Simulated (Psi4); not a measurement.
# B3LYP/def2-SVP (core potential) run of InSiH4F (SMILES [F][InH][SiH3])

What is the vertical singlet–triplet gap of InSiH4F at B3LYP/def2-SVP (core potential)? Input form: a Python script.

Program for the calculation: Psi4 1.11.

2 further runs of the same task are left out: 2 set aside as unsound or not needed. Runs told in other sessions of the task aren't counted.

### 1 The molecule

The species is InSiH4F (7 atoms), meant as a singlet with charge 0. SMILES: `[F][InH][SiH3]`. The coordinates come from a PBE0-D4/def2-TZVP relaxation.

Bond lengths: F1–In2 1.968 Å, In2–Si3 2.558 Å, In2–H4 1.714 Å, Si3–H5 1.486 Å, Si3–H6 1.486 Å, Si3–H7 1.487 Å. Angles: F1–In2–Si3 109.2°, F1–In2–H4 109.4°, Si3–In2–H4 141.4°, In2–Si3–H5 109.2°, In2–Si3–H6 109.1°, In2–Si3–H7 111.4°, H5–Si3–H6 109.2°, H5–Si3–H7 109.0°, H6–Si3–H7 109.0°.

### 2 Energy and gradient at B3LYP/def2-SVP (core potential)

File fh4insi.xyz:

```xyz
7
FH4InSi
F     -0.196000    -2.340000     1.298800
In    -0.756000    -1.164900    -0.176800
Si     0.528000     1.043100    -0.028600
H     -1.937800    -1.965900    -1.125300
H      1.986000     0.765900    -0.108800
H      0.226000     1.696000     1.272200
H      0.149800     1.965800    -1.131400
```

File run.py:

```python
import psi4

psi4.set_memory(2200000000)
psi4.set_num_threads(1)
psi4.set_output_file('run.log', False)

with open('fh4insi.xyz') as f:
    atoms = ''.join(f.readlines()[2:])
mol = psi4.geometry('0 1\n' + atoms + 'symmetry c1\nno_reorient\nno_com')

options = {'puream': True, 'e_convergence': 1e-09, 'd_convergence': 1e-08, 'scf_type': 'pk', 'dft_radial_points': 99, 'dft_spherical_points': 590}
psi4.set_options(options)

result, w = psi4.gradient('b3lyp/def2-SVP', molecule=mol, return_wfn=True)
psi4.oeprop(w, 'QUADRUPOLE', 'MAYER_INDICES', 'DIPOLE')
print('gradient / Eh bohr^-1')
print(result.np.round(6))
print(f'energy = {w.energy():.10f} Eh')
```

Run with:

```sh
$ python run.py
```

run.log:

```text
[...]
    !!!  WARNING: ECP capability is in beta. Please check occupations closely.  !!!
[...]
  Running in c1 symmetry.
[...]
  Nuclear repulsion =  168.681564706163954
[...]
  Multiplicity = 1
[...]
  Nalpha       = 24
  Nbeta        = 24
[...]
    Number of basis functions: 78
[...]
   @RKS iter   1:  -581.65745509442468   -1.20155e+00   7.26663e-03 DIIS/ADIIS
[...]
   @RKS iter  11:  -581.79756803947930   -1.02318e-11   9.23096e-09 DIIS
[...]
    Orbital Energies [Eh]
    ---------------------
    Doubly Occupied:
       1A    -66.125245     2A    -24.595867     3A     -5.296922
       4A     -4.688527     5A     -3.658849     6A     -3.657981
       7A     -3.657974     8A     -3.097669     9A     -3.087465
      10A     -3.086920    11A     -1.051444    12A     -0.785468
      13A     -0.780145    14A     -0.779262    15A     -0.775018
      16A     -0.771078    17A     -0.551367    18A     -0.428279
      19A     -0.367195    20A     -0.366973    21A     -0.342909
      22A     -0.334973    23A     -0.329811    24A     -0.278648
[...]
  @RKS Final Energy:  -581.79756803947930
   => Energetics <=
    Nuclear Repulsion Energy =            168.6815647061639538
    One-Electron Energy =               -1214.6076979868762464
    Two-Electron Energy =                 504.3034249568686960
    DFT Exchange-Correlation Energy =     -40.1748597156357334
    Empirical Dispersion Energy =           0.0000000000000000
    VV10 Nonlocal Energy =                  0.0000000000000000
    Total Energy =                       -581.7975680394794153
[...]
  -Total Gradient:
     Atom            X                  Y                   Z
    ------   -----------------  -----------------  -----------------
       1       -0.001792823213     0.005202504086    -0.005680142426
       2        0.001204744976    -0.002240302281     0.002993687866
       3       -0.000943839718    -0.002599931722     0.000475778358
       4        0.003012969924     0.002054146417     0.002407485559
       5       -0.002035088073     0.000192245028     0.000035684529
       6        0.000239381357    -0.000991787259    -0.001727065018
       7        0.000296167699    -0.001512010031     0.001401924302
[...]
 Multipole Moments:
 ------------------------------------------------------------------------------------
     Multipole            Electronic (a.u.)      Nuclear  (a.u.)        Total (a.u.)
 ------------------------------------------------------------------------------------
 L = 1.  Multiply by 2.5417464519 to convert [e a0] to [Debye]
 Dipole X            :         18.3661537          -18.5646695           -0.1985158
 Dipole Y            :         54.6069966          -53.7772592            0.8297375
 Dipole Z            :        -13.0466088           12.2505276           -0.7960813
 Magnitude           :                                                    1.1668839
 L = 2.  Multiply by 1.3450342976 to convert [e a0^2] to [Debye ang]
 Quadrupole XX       :       -117.3392140           85.7903933          -31.5488207
 Quadrupole XY       :       -130.7761630          129.7749201           -1.0012428
[...]
```

On the terminal:

```text
gradient / Eh bohr^-1
[[-1.793e-03  5.203e-03 -5.680e-03]
 [ 1.205e-03 -2.240e-03  2.994e-03]
 [-9.440e-04 -2.600e-03  4.760e-04]
 [ 3.013e-03  2.054e-03  2.407e-03]
 [-2.035e-03  1.920e-04  3.600e-05]
 [ 2.390e-04 -9.920e-04 -1.727e-03]
 [ 2.960e-04 -1.512e-03  1.402e-03]]
energy = -581.7975680395 Eh
```

Run time: 11 s. Hardware: 1 thread of Intel Xeon 6975P-C (Granite Rapids), shared host; peak memory 0.95 GiB.

### 3 The triplet, same level

fh4insi.xyz is that of step 2.

File run.py:

```python
import psi4

psi4.set_memory(2200000000)
psi4.set_num_threads(1)
psi4.set_output_file('psi4.out', False)

with open('fh4insi.xyz') as f:
    atoms = ''.join(f.readlines()[2:])
molecule = psi4.geometry('0 3\n' + atoms + 'symmetry c1')

psi4.set_options({
    'reference': 'uks',
    'puream': True,
    'e_convergence': 1e-09,
    'd_convergence': 1e-08,
    'scf_type': 'pk',
    'dft_radial_points': 99,
    'dft_spherical_points': 590,
    'maxiter': 100,
})

E, wfn = psi4.gradient('b3lyp/def2-SVP', molecule=molecule, return_wfn=True)
psi4.oeprop(wfn, 'WIBERG_LOWDIN_INDICES', 'MULLIKEN_CHARGES', 'QUADRUPOLE', title='B3LYP')
print('gradient / Eh bohr^-1')
print(E.np.round(6))
print(f'energy = {wfn.energy():.10f} Eh')
```

Run with:

```sh
$ python run.py
```

psi4.out, cut to the lines that bear on the results:

```text
[...]
    !!!  WARNING: ECP capability is in beta. Please check occupations closely.  !!!
[...]
  Running in c1 symmetry.
[...]
  Nuclear repulsion =  168.681564706163954
[...]
  Multiplicity = 3
[...]
  Nalpha       = 25
  Nbeta        = 23
[...]
    Number of basis functions: 78
[...]
   @UKS iter   1:  -581.50992006871047   -1.03387e+00   7.21583e-03 ADIIS/DIIS
[...]
   @UKS iter  15:  -581.64569488207758   -2.50111e-12   6.02282e-09 DIIS
[...]
   @S^2 Observed:                2.005771160E+00
[...]
  @UKS Final Energy:  -581.64569488207758
   => Energetics <=
    Nuclear Repulsion Energy =            168.6815647061639538
    One-Electron Energy =               -1213.5560655724907519
    Two-Electron Energy =                 503.3374478600077282
    DFT Exchange-Correlation Energy =     -40.1086418757585577
    Empirical Dispersion Energy =           0.0000000000000000
    VV10 Nonlocal Energy =                  0.0000000000000000
    Total Energy =                       -581.6456948820775779
  UHF NO Occupations:
  HONO-2 :   23  A 1.9982509
  HONO-1 :   24  A 1.0000000
[...]
  -Total Gradient:
     Atom            X                  Y                   Z
    ------   -----------------  -----------------  -----------------
       1       -0.006753949682     0.003832452975    -0.010976452454
       2        0.009199126424     0.009871266444     0.005079681484
       3       -0.009093963799    -0.018609374971     0.000848369527
       4        0.003573901233    -0.004270985190     0.007312349251
       5       -0.002834471577     0.003263437100    -0.001363681907
       6        0.000784961791     0.001221076767    -0.004219152547
       7        0.005105987332     0.004797897842     0.003225737466
[...]
 Multipole Moments:
 ------------------------------------------------------------------------------------
     Multipole            Electronic (a.u.)      Nuclear  (a.u.)        Total (a.u.)
 ------------------------------------------------------------------------------------
[...]
```

Standard output:

```text
gradient / Eh bohr^-1
[[-0.006754  0.003832 -0.010976]
 [ 0.009199  0.009871  0.00508 ]
 [-0.009094 -0.018609  0.000848]
 [ 0.003574 -0.004271  0.007312]
 [-0.002834  0.003263 -0.001364]
 [ 0.000785  0.001221 -0.004219]
 [ 0.005106  0.004798  0.003226]]
energy = -581.6456948821 Eh
```

Run time: 18 s. Hardware: 1 thread of Intel Xeon 6975P-C (Granite Rapids), shared host; peak memory 0.95 GiB.

### 4 What came out

Level: B3LYP/def2-SVP (core potential).

| quantity | value |
| --- | --- |
| singlet: total energy | -581.79757 Eh |
| singlet: dipole moment | 2.97 D |
| singlet: HOMO energy | -7.58 eV |
| singlet: LUMO energy | -2.18 eV |
| singlet: HOMO–LUMO gap | 5.41 eV |
| singlet: largest force on an atom | 0.407 eV/Å |
| triplet: total energy | -581.64569 Eh |
| triplet: dipole moment | 3.73 D |
| triplet: HOMO energy (highest over α and β) | -3.63 eV |
| triplet: ⟨S²⟩ | 2.006 |
| triplet: largest force on an atom | 1.066 eV/Å |
| vertical energy of the triplet above the singlet | 4.133 eV |

What this shows: At this shape the triplet lies 4.13 eV (95 kcal/mol) above the singlet. The largest force (singlet) is 0.41 eV/Å: the shape isn't a stationary point for this species at this level. With no_com the log's rotational constants are taken about the origin, not the centre of mass, so they aren't the molecule's.
